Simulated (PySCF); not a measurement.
# From one method to the next for H2SZr

Aim: see what other levels and later steps give for H2SZr.

Computed with PySCF 2.14.0. Level: each script names its method and basis.

1 further run of the same task is left out (it didn't finish).

## Step 1: The starting structure

H2SZr: 4 atoms, charge 0, spin multiplicity 1.

Bond lengths: Zr1–S2 2.178 Å, Zr1–H3 1.847 Å, Zr1–H4 1.847 Å. Angles: S2–Zr1–H3 103.2°, S2–Zr1–H4 103.2°, H3–Zr1–H4 110.0°.

## Step 2: The run that the others are compared with

The input, input.py:

```python
from pyscf import gto, scf, mp

mol = gto.M(
    atom='Zr 0 -0.1835 -0.5243; S 0 0.4766 1.5512; H 1.5131 0.6163 -1.2199; H -1.5131 0.6163 -1.2199',
    basis='ano-rcc-vdzp',
    charge=0,
    spin=0,
    verbose=3,
)
mf = scf.RHF(mol)
mf = mf.sfx2c1e()
mf = mf.newton()
mf.kernel()
mp.MP2(mf, frozen=19).kernel()
mf.dip_moment()
print('orbital energies (hartree):', mf.mo_energy[..., max(0, mol.nelec[1]-3):mol.nelec[0]+3].round(4))
```

Run with:

```console
> OMP_NUM_THREADS=1 python input.py
```

Output:

```text
converged SCF energy = -3995.99154609423
E(RMP2) = -3996.45016211983  E_corr = -0.458616025606901
E(SCS-RMP2) = -3996.42919921985  E_corr = -0.437653125619593
Dipole moment(X, Y, Z, Debye): -0.00000, -5.87483, -3.86056
orbital energies (hartree): [-0.3929 -0.3586 -0.355  -0.0135  0.0336  0.0412]
```

It took 22 s on 1 thread of Arm Neoverse N1, shared host; peak memory 0.18 GiB.

In short: E(SCF) = -3995.991546 Eh, E(MP2) − E(SCF) = -0.45862 Eh, μ = 7.03 D (of the SCF density).

## Step 3: MP2

Edit 1 changes frozen orbitals: 19 → none.

input.py: that of step 2 with these lines changed.

```diff
@@ -13,3 +13,3 @@
 mf.kernel()
-mp.MP2(mf, frozen=19).kernel()
+mp.MP2(mf).kernel()
 mf.dip_moment()
```

Run with:

```console
> OMP_NUM_THREADS=1 python input.py
```

Output:

```text
converged SCF energy = -3995.99154609423
E(RMP2) = -3996.49480256727  E_corr = -0.5032564730422
E(SCS-RMP2) = -3996.46759440927  E_corr = -0.476048315047769
Dipole moment(X, Y, Z, Debye): -0.00000, -5.87483, -3.86056
orbital energies (hartree): [-0.3929 -0.3586 -0.355  -0.0135  0.0336  0.0412]
```

It took 22 s on 1 thread of Arm Neoverse N1, shared host; peak memory 0.18 GiB.

Outcome: E(SCF) = -3995.991546 Eh (no change), E(MP2) − E(SCF) = -0.50326 Eh, μ = 7.03 D (of the SCF density).

## Step 4: CASSCF

Edit 2 changes step after the SCF: mp2 → casscf; active space: none → 6 electrons in 6 orbitals.

input.py: that of step 2 with these lines changed.

```diff
@@ -1,2 +1,2 @@
-from pyscf import gto, scf, mp
+from pyscf import gto, scf, mcscf
 
@@ -13,3 +13,5 @@
 mf.kernel()
-mp.MP2(mf, frozen=19).kernel()
+mc = mcscf.CASSCF(mf, 6, 6)
+mc.kernel()
+mc.analyze()
 mf.dip_moment()
```

Run with:

```console
> OMP_NUM_THREADS=1 python input.py
```

Output:

```text
converged SCF energy = -3995.99154609423
CASSCF energy = -3996.06184028360
CASCI E = -3996.06184028360  E(CI) = -7.75103290330708  S^2 = 0.0000000
Dipole moment(X, Y, Z, Debye): -0.00000, -5.87483, -3.86056
orbital energies (hartree): [-0.3929 -0.3586 -0.355  -0.0135  0.0336  0.0412]
```

Run time: 39 s. Hardware: 1 thread of Arm Neoverse N1, shared host; peak memory 0.21 GiB.

Result: E(SCF) = -3995.991546 Eh (no change), E(CAS) − E(SCF) = -0.07029 Eh, μ = 7.03 D (of the SCF density).

## Step 5: Stability test

Edit 3 changes step after the SCF: mp2 → stability.

input.py: that of step 2 with these lines changed.

```diff
@@ -1,2 +1,2 @@
-from pyscf import gto, scf, mp
+from pyscf import gto, scf
 
@@ -13,3 +13,3 @@
 mf.kernel()
-mp.MP2(mf, frozen=19).kernel()
+mf.stability(internal=True, external=True)
 mf.dip_moment()
```

Run with:

```console
> OMP_NUM_THREADS=1 python input.py
```

Output:

```text
converged SCF energy = -3995.99154609423
<class 'pyscf.soscf.newton_ah.SecondOrdersfX2C1eRHF'> wavefunction is stable in the internal stability analysis
<class 'pyscf.soscf.newton_ah.SecondOrdersfX2C1eRHF'> wavefunction is stable in the real -> complex stability analysis
<class 'pyscf.soscf.newton_ah.SecondOrdersfX2C1eRHF'> wavefunction is stable in the RHF/RKS -> UHF/UKS stability analysis
Dipole moment(X, Y, Z, Debye): -0.00000, -5.87483, -3.86056
orbital energies (hartree): [-0.3929 -0.3586 -0.355  -0.0135  0.0336  0.0412]
```

Run time: 25 s. Hardware: 1 thread of Arm Neoverse N1, shared host.

Outcome: E(SCF) = -3995.991546 Eh (no change), μ = 7.03 D, internal stable; real -> complex stable; RHF/RKS -> UHF/UKS stable.

## Step 6: SCF alone

Edit 4 changes step after the SCF: mp2 → none.

input.py: that of step 2 with these lines changed.

```diff
@@ -1,2 +1,2 @@
-from pyscf import gto, scf, mp
+from pyscf import gto, scf
 
@@ -13,3 +13,2 @@
 mf.kernel()
-mp.MP2(mf, frozen=19).kernel()
 mf.dip_moment()
```

Run with:

```console
> OMP_NUM_THREADS=1 python input.py
```

Output:

```text
converged SCF energy = -3995.99154609423
Dipole moment(X, Y, Z, Debye): -0.00000, -5.87483, -3.86056
orbital energies (hartree): [-0.3929 -0.3586 -0.355  -0.0135  0.0336  0.0412]
```

It took 22 s on 1 thread of Arm Neoverse N1, shared host.

Result: E(SCF) = -3995.991546 Eh (no change), μ = 7.03 D.

## Step 7: Side by side

| run | E(SCF) (hartree) | from base (eV) | gap (eV) | SCF dipole (D) | after the SCF |
| --- | --- | --- | --- | --- | --- |
| base | -3995.991546 | 0 | 9.29 | 7.03 | MP2 correlation -12.480 eV, core frozen |
| MP2 | -3995.991546 | 0.0000 | 9.29 | 7.03 | MP2 correlation -13.694 eV |
| CASSCF | -3995.991546 | 0.0000 | 9.29 | 7.03 | CASSCF correlation -1.913 eV |
| stability test | -3995.991546 | 0.0000 | 9.29 | 7.03 | stable |
| SCF alone | -3995.991546 | 0.0000 | 9.29 | 7.03 | n/a |

Wall time on 1 thread of Arm Neoverse N1, shared host, start-up included: base 22 s; MP2 22 s; CASSCF 39 s; stability test 25 s; SCF alone 22 s.

Total energies from different bases, Hamiltonians or methods carry different errors, so properties are taken as differences within one set-up.
